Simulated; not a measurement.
# V4GeS8: the cost of one run

Computed with an electronic-structure code (DFT PBE+U (U_eff = 3.2 eV on V 3d), scalar-relativistic, plane waves, PAW, unless a step's input says otherwise).

## Step 1: The structure to begin with

The structure is trigonal, space group R3m (No. 160). Conventional cell: a = 7.121 Å, b = 7.121 Å, c = 17.685 Å, α = 90.00°, β = 90.00°, γ = 120.00°. V (site symmetry 3m) is surrounded by 6 S at 2.36 to 2.60 Å. V (site symmetry m) has 6 S at 2.37 to 2.59 Å as nearest neighbours. Ge (site symmetry 3m) has 4 S at 2.30 to 2.34 Å as nearest neighbours. Around S (site symmetry 3m) lie 3 V at 2.37 Å. Around S (site symmetry m) lie 3 V at 2.36 to 2.39 Å. S (site symmetry 3m) has 1 Ge at 2.34 Å and 3 V at 2.59 Å as nearest neighbours. S (site symmetry m) is surrounded by 1 Ge at 2.30 Å and 3 V at 2.57 to 2.60 Å.

Structure file:

```cif
data_structure
_symmetry_space_group_name_H-M 'R3m:H'
_symmetry_Int_Tables_number 160
_cell_length_a 7.1208
_cell_length_b 7.1208
_cell_length_c 17.6850
_cell_angle_alpha 90.000
_cell_angle_beta 90.000
_cell_angle_gamma 120.000
_cell_volume 776.59
loop_
_atom_site_label
_atom_site_type_symbol
_atom_site_symmetry_multiplicity
_atom_site_Wyckoff_symbol
_atom_site_fract_x
_atom_site_fract_y
_atom_site_fract_z
_atom_site_occupancy
V1 V 3 a 0.33333 0.66667 0.27945 1
V2 V 9 b 0.48494 0.51506 0.12790 1
Ge1 Ge 3 a 0.00000 0.00000 0.00085 1
S1 S 3 a 0.33333 0.66667 0.04562 1
S2 S 9 b 0.17215 0.82785 0.20761 1
S3 S 3 a 0.66667 0.33333 0.20178 1
S4 S 9 b 0.82385 0.17615 0.04415 1
```

An earlier run at PBE+U (U_eff = 3.2 eV on V 3d) left this cell at 19.913 Å³/atom and 0.01 GPa (4×4×4 mesh).

## Step 2: Coarse mesh, to find the state of the open shells

input.yaml

```yaml
crystal:
  lattice:
    - [0.0, 5.0351599893, 5.0351599893]
    - [5.0818656066, -0.0467056172, 5.0818656066]
    - [5.0351599893, 5.0351599893, 0.0]
  atoms:
    - { symbol: V, position: [0.3872201331, 0.8383396008, 0.3872201331], spin: 2.0 }
    - { symbol: V, position: [0.387158373, 0.3836987774, 0.8419844767], spin: 2.0 }
    - { symbol: V, position: [0.387158373, 0.3836987774, 0.387158373], spin: 2.0 }
    - { symbol: V, position: [0.8419844767, 0.3836987774, 0.387158373], spin: -2.0 }
    - { symbol: Ge, position: [-0.0008468913, 0.0025406739, -0.0008468913] }
    - { symbol: S, position: [0.6210511062, 0.1368466813, 0.6210511062] }
    - { symbol: S, position: [0.6202329362, 0.6228366048, 0.1366975228] }
    - { symbol: S, position: [0.6202329362, 0.6228366048, 0.6202329362] }
    - { symbol: S, position: [0.1366975228, 0.6228366048, 0.6202329362] }
    - { symbol: S, position: [0.131552001, 0.605343997, 0.131552001] }
    - { symbol: S, position: [0.1320069161, 0.1324409669, 0.6035452009] }
    - { symbol: S, position: [0.1320069161, 0.1324409669, 0.1320069161] }
    - { symbol: S, position: [0.6035452009, 0.1324409669, 0.1320069161] }
basis:
  ecutwfc: 420
  ecutrho_ratio: 4
kpoints:
  mp_grid: { grid: [3, 3, 3] }
hamiltonian:
  xc: pbe
  hubbard: { sites: [{ species: V, l: d, u_eff: 3.25 }] }
scf:
  occupations: { method: gaussian, width: 0.05 }
output:
  forces: true
  stress: true
  eigenvalues: true
  populations: true
  hubbard: { sites: [{ species: V, l: d }] }
magnetization:
  spin_polarized: true
```

Started as:

```sh
dft run input.yaml --threads 8 --pin off --max-ram 22528MiB --backend cpu --events-out ev --progress --plain --runs-dir out
```

What time and memory should one allow on 8 threads of Intel Xeon 6975P-C (Granite Rapids), shared host?

About 1.9 min, with a peak of 2.2 GiB.
